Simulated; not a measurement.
# ZnSeCl: the cost of one run

Program: an electronic-structure code. Level of theory: DFT PBE+D3(BJ), scalar-relativistic, plane waves, PAW. These are calculated values, not measurements.

8 further runs of the same task are left out: 8 set aside as unsound or not needed.

## Step 1: The system as given

The structure is triclinic, space group P1 (No. 1). The conventional cell has a = 4.065 Å, b = 4.065 Å, c = 17.556 Å, α = 90.00°, β = 90.00°, γ = 120.00°. Zn (site symmetry 1) has 3 Se at 2.36 Å and 1 Cl at 2.66 Å as nearest neighbours. Se (site symmetry 1) has 3 Zn at 2.36 Å as nearest neighbours. Cl (site symmetry 1) has 1 Zn at 2.66 Å as nearest neighbours.

As a file:

```cif
data_structure
_symmetry_space_group_name_H-M 'P1'
_symmetry_Int_Tables_number 1
_cell_length_a 4.0654
_cell_length_b 4.0654
_cell_length_c 17.5562
_cell_angle_alpha 90.000
_cell_angle_beta 90.000
_cell_angle_gamma 120.000
_cell_volume 251.29
loop_
_atom_site_label
_atom_site_type_symbol
_atom_site_symmetry_multiplicity
_atom_site_Wyckoff_symbol
_atom_site_fract_x
_atom_site_fract_y
_atom_site_fract_z
_atom_site_occupancy
Zn1 Zn 1 a 0.33333 0.66667 0.24243 1
Se1 Se 1 a 0.66667 0.33333 0.22784 1
Cl1 Cl 1 a 0.33333 0.88889 0.38483 1
```

This is the geometry of the first run shown, built on a cell relaxed beforehand with the same method.

## Step 2: The scan

Atoms count from 1 in the order of the input.

Cl is moved over the surface cell at a fixed height above a rigid substrate; the origin of the map has the adsorbate above Zn1; the height is held at 2.50 Å.

The axes are (1) position of Cl3 along the first surface vector, from above Zn1: 9 values from 0.000 to 0.889, periodic; (2) position of Cl3 along the second surface vector, from above Zn1: 9 values from 0.000 to 0.889, periodic.

Nothing else is relaxed. Points are written as (first, second).

The two vectors of the plane (Å): (4.065, 0.000, 0.000); (-2.033, 3.521, 0.000).

## Step 3: Grid point (0/9, 2/9) of the map's two axes

The cell repeats along c, and a dipole correction in the vacuum removes the field between the copies.

Input file input.yaml:

```yaml
crystal:
  lattice:
    - [4.0653987105, 0.0, 0.0]
    - [-2.0326993553, 3.5207385598, 0.0]
    - [0.0, 0.0, 17.5562478029]
  atoms:
    - { symbol: Zn, position: [0.3333333333, 0.6666666667, 0.2424349355] }
    - { symbol: Se, position: [0.6666666667, 0.3333333333, 0.2278391172] }
    - { symbol: Cl, position: [0.3333333333, 0.8888888889, 0.3848343837], spin: 1.0 }
basis:
  ecutwfc: 420
kpoints:
  mp_grid: { grid: [9, 9, 1] }
hamiltonian:
  xc: pbe
  pseudopotentials: { kind: paw, paw: { folder: soft_1 } }
  dispersion: d3bj
scf:
  occupations: { method: gaussian, width: 0.05 }
output:
  forces: true
  eigenvalues: true
  populations: true
magnetization:
  spin_polarized: true
efield:
  axis: 3
  dipole_correction: true
  ramp_width: 0.04
```

Started as:

```bash
$ dft run input.yaml --threads 1 --pin off --max-ram 3072MiB --backend cpu --events-out ev --progress --plain --runs-dir out
```

**Question.** How long does this run take on 1 thread of Arm Neoverse V2, shared host, and how much memory does it need?

About 85 s, with a peak of 0.66 GiB.
